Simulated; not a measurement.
# LiRe: a trial structure relaxed, part 3 of 3

Aim: relax LiRe from this start, hexagonal BN type (P6_3/mmc, No. 194), and see where it ends.

DFT PBE, scalar-relativistic, plane waves, PAW. The steps go on from the part before.

### 4 Rough relaxation on the coarse mesh

input.yaml reads:

```yaml
crystal:
  lattice:
    - [3.9870768528, 0.0, 0.0]
    - [-1.9935384264, 3.4529098414, 0.0]
    - [0.0, 0.0, 4.5087132629]
  atoms:
    - { symbol: Li, position: [0.3333333333, 0.6666666667, 0.25] }
    - { symbol: Li, position: [0.6666666667, 0.3333333333, 0.75] }
    - { symbol: Re, position: [0.3333333333, 0.6666666667, 0.75] }
    - { symbol: Re, position: [0.6666666667, 0.3333333333, 0.25] }
basis:
  ecutwfc: 420
kpoints:
  mp_grid: { grid: [6, 6, 4] }
hamiltonian:
  xc: pbe
scf:
  occupations: { method: gaussian, width: 0.1 }
  lower_state_search: "off"
output:
  forces: true
  stress: true
  eigenvalues: true
relax:
  adjacent_minimum: "off"
  f_tol: 0.04
  max_steps: 70
  cell: { stress_tol: 0.4 }
```

On the command line:

```console
dft run input.yaml --threads 1 --pin off --max-ram 2560MiB --backend cpu --events-out ev --progress --plain --runs-dir out
```

Standard output:

```text
Warning: RAYON_NUM_THREADS=1 ignored (pool sized by the plan → 1); use --threads N
Engine: dft, aarch64-unknown-linux-gnu
Pseudopotentials: kind: paw
Pseudopotential: Li, paw, valence charge 3, recommended cutoff 420 eV (normal), Li.paw
Pseudopotential: Re, paw, valence charge 15, recommended cutoff 420 eV (normal), Re.paw
Functional definition: PBE
  parameter kappa = 0.804
  parameter beta = 0.06672455060314922
  exchange = pbe_x(kappa = kappa, mu = beta*pi^2/3)
  correlation = pbe_c(beta = beta)
Crystal: 4 atoms, lattice volume = 62.072 Å³
Basis set: ecut = 420 eV, 1215 PW (Γ), exchange–correlation on 54×54×64 points (8 copies of the dense FFT grid, shifted against one another)
Bands: 22, of which v1, the nominal top of the filled ones, is band 18 counted from 1 (17 counted from 0)
Symmetry: 24 space group operations
Space group: P63/mmc (ITA 194), of the structure as read, at distance tolerance 4.0e-5 Å
k-points: 21 of 144
Non-local potential: Li, projectors of the file, l = 0: 3, l = 1: 2, l = 2: 1
Non-local potential: Re, projectors of the file, l = 0: 3, l = 1: 2, l = 2: 2, l = 3: 1
PAW form: soft (Blöchl's): semilocal exchange-correlation on the pseudo side does not see the compensation charge
PAW one-centre angular grid: Li, 110 points (default); XC on 64 Gauss nodes
PAW one-centre angular grid: Re, 590 points (default); XC on 64 Gauss nodes
Initial density: superposition of atomic densities (neutral atoms: chi_scale 0, normalization atom), corrected by the library's trained network
Initial wavefunctions: pseudopotential atomic-orbital guess
Functional: x = pbe(κ = 0.804, μ = 0.2195149727645171), c = pbe(β = 0.06672455060314922)
SCF iter   1: F=—  HF=-22135.922642 eV  |F-HF|=—  |Δ(HF+E_count)|=         —  Δρ=9.69e-3  dr2=4.53e-2  ethr=1.77e-3  ⟨swp⟩=5.0  Hψ=1806  notcnv=0
preconditioner: auto → Kerker (q_TF=auto, 2.491 Å⁻¹)  [metal: Δε(μ)=0.054 eV  Ē_g=2.814 eV  σ=0.100 eV  W_gap=0.28  n_scr=20 (ndim 8)  ℏωp=18.9 eV  f_vac=0.000  D(μ)=5.97/eV (n_scr^D=70)]
SCF iter   2: F=—  HF=-22135.916159 eV  |F-HF|=—  |Δ(HF+E_count)|=   6.48e-3  Δρ=4.63e-3  dr2=1.01e-2  ethr=1.26e-4  ⟨swp⟩=1.0  Hψ=630  notcnv=0
SCF iter   3: F=—  HF=-22135.915950 eV  |F-HF|=—  |Δ(HF+E_count)|=   2.10e-4  Δρ=9.53e-4  dr2=3.56e-4  ethr=2.82e-5  ⟨swp⟩=2.0  Hψ=603  notcnv=0
SCF iter   4: F=—  HF=-22135.916064 eV  |F-HF|=—  |Δ(HF+E_count)|=   1.14e-4  Δρ=1.27e-4  dr2=1.13e-5  ethr=9.88e-7  ⟨swp⟩=2.1  Hψ=611  notcnv=0
SCF iter   5: F=—  HF=-22135.916078 eV  |F-HF|=—  |Δ(HF+E_count)|=   1.42e-5  Δρ=3.77e-5  dr2=1.18e-6  ethr=3.15e-8  ⟨swp⟩=2.0  Hψ=631  notcnv=0
SCF iter   6: F=—  HF=-22135.916078 eV  |F-HF|=—  |Δ(HF+E_count)|=   2.67e-8  Δρ=1.07e-5  dr2=1.03e-7  ethr=3.27e-9  ⟨swp⟩=2.1  Hψ=613  notcnv=0
SCF iter   7: F=-22135.916078 eV  HF=-22135.916078 eV  |F-HF|=3.76e-9  |Δ(HF+E_count)|=   2.99e-8  Δρ=3.09e-6  dr2=7.82e-9  ethr=2.78e-10  ⟨swp⟩=4.0  Hψ=1483  notcnv=0
SCF 1 converged in 7 iterations: F = -22135.916078 eV  dr2 = 7.82e-9
relax step   1: F+E_penalty+E_count = -22135.91607779 eV  Δ(F+E_penalty+E_count) = +0.000e0 eV  max|allowed force component| = 7.401e-17 eV/Å  Δτ_max = 0.0000 Å  P = +1.010 GPa  Ω = 62.072 Å³  (7 SCF iters, dr2 threshold 1.00e-7 eV, accepted)
Crystal: 4 atoms, lattice volume = 62.573 Å³
Basis set: ecut = 420 eV, 1239 PW (Γ), exchange–correlation on 54×54×64 points (8 copies of the dense FFT grid, shifted against one another)
Initial density: handed on by an earlier stage of this run
Initial wavefunctions: those handed on with the density
iter 1 solved again at ethr=1.40e-6 eV; its pass at ethr=3.10e-3 eV (dr2=5.03e-4 eV) is discarded
SCF iter   1: F=—  HF=-22135.919815 eV  |F-HF|=—  |Δ(HF+E_count)|=         —  Δρ=9.75e-4  dr2=6.46e-4  ethr=1.40e-6  ⟨swp⟩=2.7  Hψ=2496  notcnv=0
preconditioner: auto → Kerker (q_TF=auto, 2.488 Å⁻¹)  [metal: Δε(μ)=0.012 eV  Ē_g=2.771 eV  σ=0.100 eV  W_gap=0.07  n_scr=20 (ndim 8)  ℏωp=18.8 eV  f_vac=0.000  D(μ)=5.96/eV (n_scr^D=70)]
SCF iter   2: F=—  HF=-22135.919673 eV  |F-HF|=—  |Δ(HF+E_count)|=   1.42e-4  Δρ=4.68e-4  dr2=2.02e-4  ethr=1.40e-6  ⟨swp⟩=1.1  Hψ=465  notcnv=0
SCF iter   3: F=—  HF=-22135.919630 eV  |F-HF|=—  |Δ(HF+E_count)|=   4.26e-5  Δρ=1.38e-4  dr2=2.81e-5  ethr=5.62e-7  ⟨swp⟩=1.8  Hψ=535  notcnv=0
SCF iter   4: F=—  HF=-22135.919622 eV  |F-HF|=—  |Δ(HF+E_count)|=   8.62e-6  Δρ=4.22e-5  dr2=1.37e-6  ethr=7.82e-8  ⟨swp⟩=2.1  Hψ=600  notcnv=0
iter 5 did not close the SCF: its close was put off for the readings that it lacked (scf_convergence_deferred on its scf_iter line)
SCF iter   5: F=-22135.919622 eV  HF=-22135.919622 eV  |F-HF|=3.89e-8  |Δ(HF+E_count)|=   3.68e-7  Δρ=9.63e-6  dr2=5.23e-8  ethr=3.79e-9  ⟨swp⟩=2.1  Hψ=613  notcnv=0
SCF iter   6: F=-22135.919622 eV  HF=-22135.919622 eV  |F-HF|=2.31e-9  |Δ(HF+E_count)|=   4.73e-8  Δρ=1.94e-6  dr2=1.63e-9  ethr=1.45e-10  ⟨swp⟩=1.7  Hψ=1294  notcnv=0
SCF 2 converged in 6 iterations: F = -22135.919622 eV  dr2 = 1.63e-9
relax step   2: F+E_penalty+E_count = -22135.91962217 eV  Δ(F+E_penalty+E_count) = -3.544e-3 eV  max|allowed force component| = 9.252e-17 eV/Å  Δτ_max = 0.0000 Å  P = +0.171 GPa  Ω = 62.573 Å³  energy of the carried Pulay correction = -2.021e-4 eV  (6 SCF iters, dr2 threshold 4.00e-7 eV, accepted)
Crystal: 4 atoms, lattice volume = 62.656 Å³
iter 1 solved again at ethr=1.21e-7 eV; its pass at ethr=3.10e-3 eV (dr2=4.34e-5 eV) is discarded
SCF iter   1: F=—  HF=-22135.919876 eV  |F-HF|=—  |Δ(HF+E_count)|=         —  Δρ=3.59e-4  dr2=7.77e-5  ethr=1.21e-7  ⟨swp⟩=3.2  Hψ=2427  notcnv=0
eigensolver tolerance schedule calibrated: the retry pair's looser diagonalisation under-reported the residual by θ = 0.44 (0.10/decade); ethr = c·dr2/N_el runs at the constant in force after the calibration composes with the one it found (an armed cap, an earlier calibration), c = 1.0e-1
preconditioner: auto → Kerker (q_TF=auto, 2.488 Å⁻¹)  [metal: Δε(μ)=0.020 eV  Ē_g=2.766 eV  σ=0.100 eV  W_gap=0.11  n_scr=20 (ndim 8)  ℏωp=18.8 eV  f_vac=0.000  D(μ)=5.95/eV (n_scr^D=72)]
SCF iter   2: F=—  HF=-22135.919880 eV  |F-HF|=—  |Δ(HF+E_count)|=   3.95e-6  Δρ=1.65e-4  dr2=2.29e-5  ethr=1.21e-7  ⟨swp⟩=1.7  Hψ=536  notcnv=0
SCF iter   3: F=—  HF=-22135.919874 eV  |F-HF|=—  |Δ(HF+E_count)|=   6.24e-6  Δρ=4.66e-5  dr2=3.09e-6  ethr=6.35e-8  ⟨swp⟩=1.8  Hψ=510  notcnv=0
iter 4 did not close the SCF: its close was put off for the readings that it lacked (scf_convergence_deferred on its scf_iter line)
SCF iter   4: F=-22135.919873 eV  HF=-22135.919873 eV  |F-HF|=2.19e-8  |Δ(HF+E_count)|=   1.00e-6  Δρ=1.48e-5  dr2=1.62e-7  ethr=8.59e-9  ⟨swp⟩=2.0  Hψ=571  notcnv=0
iter 5 did not close the SCF: its close was put off for the readings that it lacked (scf_convergence_deferred on its scf_iter line)
SCF iter   5: F=-22135.919873 eV  HF=-22135.919873 eV  |F-HF|=4.85e-9  |Δ(HF+E_count)|=   3.20e-8  Δρ=3.11e-6  dr2=4.65e-9  ethr=4.49e-10  ⟨swp⟩=2.0  Hψ=599  notcnv=0
SCF iter   6: F=-22135.919873 eV  HF=-22135.919873 eV  |F-HF|=1.53e-10  |Δ(HF+E_count)|=   5.36e-9  Δρ=4.42e-7  dr2=8.47e-11  ethr=1.29e-11  ⟨swp⟩=1.0  Hψ=1178  notcnv=0
SCF 3 converged in 6 iterations: F = -22135.919873 eV  dr2 = 8.47e-11
relax step   3: F+E_penalty+E_count = -22135.91987255 eV  Δ(F+E_penalty+E_count) = -2.504e-4 eV  max|allowed force component| = 4.626e-17 eV/Å  Δτ_max = 0.0000 Å  P = -0.013 GPa  Ω = 62.656 Å³  energy of the carried Pulay correction = -2.344e-4 eV  (6 SCF iters, dr2 threshold 4.00e-7 eV, accepted)
Initial wavefunctions: pseudopotential atomic-orbital guess (no wavefunctions were taken with the density)
iter 1 solved again at ethr=1.15e-7 eV; its pass at ethr=3.10e-3 eV (dr2=4.13e-5 eV) is discarded
SCF iter   1: F=—  HF=-22135.920090 eV  |F-HF|=—  |Δ(HF+E_count)|=         —  Δρ=3.25e-5  dr2=7.87e-8  ethr=1.15e-7  ⟨swp⟩=3.0  Hψ=2982  notcnv=0
preconditioner: auto → Kerker (q_TF=auto, 2.488 Å⁻¹)  [metal: Δε(μ)=0.020 eV  Ē_g=2.767 eV  σ=0.100 eV  W_gap=0.11  n_scr=20 (ndim 8)  ℏωp=18.8 eV  f_vac=0.000  D(μ)=5.96/eV (n_scr^D=72)]
SCF iter   2: F=—  HF=-22135.920112 eV  |F-HF|=—  |Δ(HF+E_count)|=   2.16e-5  Δρ=1.67e-5  dr2=1.99e-8  ethr=2.19e-10  ⟨swp⟩=2.0  Hψ=830  notcnv=0
iter 3 did not close the SCF: its close was put off for the readings that it lacked (scf_convergence_deferred on its scf_iter line)
SCF iter   3: F=-22135.920112 eV  HF=-22135.920112 eV  |F-HF|=2.69e-10  |Δ(HF+E_count)|=   1.87e-7  Δρ=1.81e-6  dr2=8.75e-10  ethr=5.52e-11  ⟨swp⟩=2.0  Hψ=807  notcnv=0
iter 4 did not close the SCF: its close was put off for the readings that it lacked (scf_convergence_deferred on its scf_iter line)
SCF iter   4: F=-22135.920112 eV  HF=-22135.920112 eV  |F-HF|=5.09e-11  |Δ(HF+E_count)|=  4.66e-10  Δρ=6.40e-7  dr2=1.08e-10  ethr=2.43e-12  ⟨swp⟩=1.3  Hψ=479  notcnv=0
iter 5 did not close the SCF: its close was put off for the readings that it lacked (scf_convergence_deferred on its scf_iter line)
SCF iter   5: F=-22135.920112 eV  HF=-22135.920112 eV  |F-HF|=7.28e-12  |Δ(HF+E_count)|=  6.91e-11  Δρ=1.04e-7  dr2=4.88e-12  ethr=1.00e-12  ⟨swp⟩=1.0  Hψ=462  notcnv=0
SCF iter   6: F=-22135.920112 eV  HF=-22135.920112 eV  |F-HF|=3.64e-12  |Δ(HF+E_count)|=  7.28e-12  Δρ=1.92e-8  dr2=3.40e-13  ethr=1.00e-12  ⟨swp⟩=1.0  Hψ=1008  notcnv=0
SCF 4 converged in 6 iterations: F = -22135.920112 eV  dr2 = 3.40e-13
relax step   4: F+E_penalty+E_count = -22135.92011190 eV  Δ(F+E_penalty+E_count) = -2.393e-4 eV  max|allowed force component| = 5.551e-17 eV/Å  Δτ_max = 0.0000 Å  P = -0.013 GPa  Ω = 62.656 Å³  stress off target by 3.67e-2 GPa  SCF on the basis re-selected at this cell (its energy is not comparable with the rows above)  (6 SCF iters)
basis re-selected at this cell: Δ(F+E_penalty+E_count) = -2.393e-4 eV, ΔP = -0.001 GPa vs the last step (what re-selecting the basis moved, of the pressure what is left beyond the Pulay correction that the steps carried, after the strain that the cell walked since its last selection, with what the two solves' SCF thresholds leave and, on support functions, any second-order correction that the steps lacked; it is no measure of the basis error at this ecutwfc). This SCF's stress stands 3.67e-2 GPa from its target on what of the cell is left free (relax.cell.stress_tol is 4.00e-1 GPa) and its largest allowed force component is 5.55e-17 eV/Å (relax.f_tol is 4.00e-2 eV/Å): within both
SCF converged after 6 iterations
Free energy (F): -22135.920112 eV
Harris-Foulkes:  -22135.920112 eV  (|F-HF|=3.64e-12)
Internal energy: -22135.890331 eV  (E = F + TS)
E sigma→0 (E₀):  -22135.905221 eV
Entropy (-TS):   -0.029781 eV (-7.445 meV/atom)
Fermi energy:    10.855651 eV
--- Per-component energies (eV) ---
  E_band       = -622.670964
  E_kinetic    = 1117.228163
  E_local      = -2852.870900  (includes V_loc(G=0)·N_el)
  E_nonlocal   = 43.244958
  E_hartree    = 1004.060097
  E_xc         = -820.472558
  E_vxc        = -624.356340  (∫ρ·V_xc dr)
  E_paw        = -17362.553614  (= ΣΔE_a)
  E_vpaw       = -314.036901  (= ΣTr[D̂ρ^β])
  E_aug_tail   = -0.000159  (compensation charges beyond the density's cutoff)
  E_ewald      = -3264.526317
  E_smearing   = -0.029781  (= −TS)
  E_closure    = 0.000000  (closes the sum)
  Σ components = -22135.920112   (vs F -22135.920112, Δ=0.00e0)
--- Forces (eV/Å), atoms counted from 1 ---
  atom   1  Li     0.00000000    -0.00000000     0.00000000
  atom   2  Li     0.00000000     0.00000000     0.00000000
  atom   3  Re    -0.00000000     0.00000000     0.00000000
  atom   4  Re     0.00000000    -0.00000000     0.00000000
  max |Σ_I F_I| component: 4.63e-18 eV/Å
--- Stress (GPa, compression-positive) ---
       -0.036651      -0.000000       0.000000
        0.000000      -0.036651       0.000000
        0.000000       0.000000       0.033083
  P = ⅓ Tr σ = -0.0134 GPa (-0.134 kbar)
--- Band table (eV; the first three rows and the last of 21) ---
  k-point 0: bands = ["-68.5260", "-68.5143", "-33.0548", "-33.0467", "-30.4563", "-30.4563", "-30.4267", "-30.3884", "-30.3884", "-30.2654", "5.3561", "9.0614", "9.4990", "9.4990", "9.8046", "9.8046", "9.8373", "9.8373", "11.3984", "11.9024", "12.2376", "12.2376"]
  k-point 1: bands = ["-68.5242", "-68.5160", "-33.0711", "-33.0661", "-30.4463", "-30.4463", "-30.3984", "-30.3984", "-30.3790", "-30.2655", "5.8242", "8.8963", "8.8963", "8.9700", "9.3514", "9.3514", "10.0432", "10.8056", "10.8978", "10.8978", "12.5243", "12.5243"]
  k-point 2: bands = ["-68.5200", "-68.5200", "-33.0861", "-33.0861", "-30.4223", "-30.4223", "-30.4223", "-30.4223", "-30.2987", "-30.2987", "7.2314", "7.2314", "8.8275", "8.8275", "8.8275", "8.8275", "9.9203", "9.9203", "12.1291", "12.1291", "12.1291", "12.1291"]
  k-point 20: bands = ["-68.5198", "-68.5198", "-33.1209", "-33.1209", "-30.4314", "-30.4314", "-30.3921", "-30.3921", "-30.2912", "-30.2912", "7.7177", "7.7177", "9.1400", "9.1400", "10.4401", "10.4401", "10.4861", "10.4861", "10.5940", "10.5940", "14.1558", "14.1558"]
--- Relaxed structure (3 steps of the walk, 3 accepted, 1 SCFs on fresh bases) ---
  F+E_penalty+E_count = -22135.92011190 eV   max|allowed force component| = 5.551e-17 eV/Å   (the final SCF, on the basis selected at the relaxed cell)
  cell:  # Å, volume = 62.6557 Å³
    - [3.9893947236790943, 0.0, 0.0]
    - [-1.9946973618395472, 3.4549171764296966, 0.0]
    - [0.0, 0.0, 4.545859132126324]
  atoms:
    - { symbol: Li, position: [0.33333333333333337, 0.6666666666666667, 0.25] }
    - { symbol: Li, position: [0.6666666666666667, 0.33333333333333337, 0.7500000000000001] }
    - { symbol: Re, position: [0.33333333333333337, 0.6666666666666667, 0.7500000000000001] }
    - { symbol: Re, position: [0.6666666666666667, 0.33333333333333337, 0.25] }
```

Run time: 6.7 s. Hardware: 1 thread of Arm Neoverse V1, shared host; peak memory 0.33 GiB.

The steps of the relaxation:

| step | energy from step 1 (eV/cell) | largest force component (eV/Å) | pressure (GPa) | volume (Å³) |
| --- | --- | --- | --- | --- |
| 1 | 0.0000 | 0.0000 | 1.01 | 62.07 |
| 2 | -0.0035 | 0.0000 | 0.17 | 62.57 |
| 3 | -0.0038 | 0.0000 | -0.01 | 62.66 |
| 4 | -0.0040 | 0.0000 | -0.01 | 62.66 |

Step 1 is the start. Step 4 repeats the geometry before it on a plane-wave basis chosen anew for that cell, so its energy need not be comparable with the rows above.

|  | before | after | change |
| --- | --- | --- | --- |
| a (Å) | 3.987 | 3.989 | +0.1 % |
| b (Å) | 3.987 | 3.989 | +0.1 % |
| c (Å) | 4.509 | 4.546 | +0.8 % |
| volume (Å³/atom) | 15.52 | 15.66 | +0.9 % |
| shortest distance (Å) | 2.254 | 2.273 | +0.8 % |
| space group (0.01 Å) | P6_3/mmc | P6_3/mmc | same |

The run keeps the 24 symmetry operations of the start, so it could not have lowered the symmetry.

### 5 Relaxing cell and atoms

input.yaml reads:

```yaml
crystal:
  lattice:
    - [3.9893947237, 0.0, 0.0]
    - [-1.9946973618, 3.4549171764, 0.0]
    - [0.0, 0.0, 4.5458591321]
  atoms:
    - { symbol: Li, position: [0.3333333333, 0.6666666667, 0.25] }
    - { symbol: Li, position: [0.6666666667, 0.3333333333, 0.75] }
    - { symbol: Re, position: [0.3333333333, 0.6666666667, 0.75] }
    - { symbol: Re, position: [0.6666666667, 0.3333333333, 0.25] }
basis:
  ecutwfc: 420
kpoints:
  mp_grid: { grid: [12, 12, 10] }
hamiltonian:
  xc: pbe
scf:
  occupations: { method: gaussian, width: 0.1 }
output:
  forces: true
  stress: true
  eigenvalues: true
relax:
  adjacent_minimum: "off"
  f_tol: 0.01
  max_steps: 80
  cell: { stress_tol: 0.05 }
```

On the command line:

```console
dft run input.yaml --threads 1 --pin off --max-ram 2560MiB --backend cpu --events-out ev --progress --plain --runs-dir out
```

Standard output, cut to the lines that bear on the results:

```text
Warning: RAYON_NUM_THREADS=1 ignored (pool sized by the plan → 1); use --threads N
[...]
Pseudopotentials: kind: paw
Pseudopotential: Li, paw, valence charge 3, recommended cutoff 420 eV (normal), Li.paw
Pseudopotential: Re, paw, valence charge 15, recommended cutoff 420 eV (normal), Re.paw
Functional definition: PBE
[...]
Crystal: 4 atoms, lattice volume = 62.656 Å³
[...]
  cell:  # Å, volume = 62.6002 Å³
    - [3.9883824484492267, -2.886019411104017e-11, -4.6733934488208447e-20]
    - [-1.9941912241996198, 3.45404052037944, 2.3366967243812924e-20]
    - [-5.325266051302649e-20, 2.0573413808454583e-33, 4.5441346615233025]
  atoms:
    - { symbol: Li, position: [0.3333333333333333, 0.6666666666666666, 0.25] }
    - { symbol: Li, position: [0.6666666666666666, 0.3333333333333333, 0.75] }
    - { symbol: Re, position: [0.3333333333333333, 0.6666666666666666, 0.75] }
    - { symbol: Re, position: [0.6666666666666666, 0.3333333333333333, 0.25] }
```

Wall time 25 s (1 thread of Arm Neoverse V1, shared host); peak memory 0.41 GiB.

Relaxation path:

| step | energy from step 1 (eV/cell) | largest force component (eV/Å) | pressure (GPa) | volume (Å³) |
| --- | --- | --- | --- | --- |
| 1 | 0.0000 | 0.0000 | -0.09 | 62.66 |
| 2 | 0.0000 | 0.0000 | -0.02 | 62.60 |
| 3 | 0.0000 | 0.0000 | -0.02 | 62.60 |

Step 1 is the start. Step 3 repeats the geometry before it on a plane-wave basis chosen anew for that cell, so its energy need not be comparable with the rows above.

|  | before | after | change |
| --- | --- | --- | --- |
| a (Å) | 3.989 | 3.988 | 0.0 % |
| b (Å) | 3.989 | 3.988 | 0.0 % |
| c (Å) | 4.546 | 4.544 | 0.0 % |
| volume (Å³/atom) | 15.66 | 15.65 | -0.1 % |
| shortest distance (Å) | 2.273 | 2.272 | 0.0 % |
| space group (0.01 Å) | P6_3/mmc | P6_3/mmc | same |

The run keeps the 24 symmetry operations of the start, so it could not have lowered the symmetry.

### 6 Results

The summary covers parts 1 to 3. Changes of volume or cell count from the first structure of part 1.

Formation energies count from the elements, computed with the same settings in runs not shown here.

| quantity | value |
| --- | --- |
| cell | a = 3.988 Å, b = 3.988 Å, c = 4.544 Å, α = 90.00°, β = 90.00°, γ = 120.00° |
| space group | P6_3/mmc (No. 194) |
| volume | 15.65 Å³/atom |
| gap on the mesh | none (metal) |
| formation energy from the elements | +2.402 eV/atom |

**Reading.** The space group stayed P6_3/mmc, and from the first guess the volume went from 17.70 to 15.65 Å³/atom. The formation energy of +2.40 eV/atom is positive, so the elements lie lower than this structure; another structure of the compound can lie lower. Spin-orbit coupling is left out for Re.
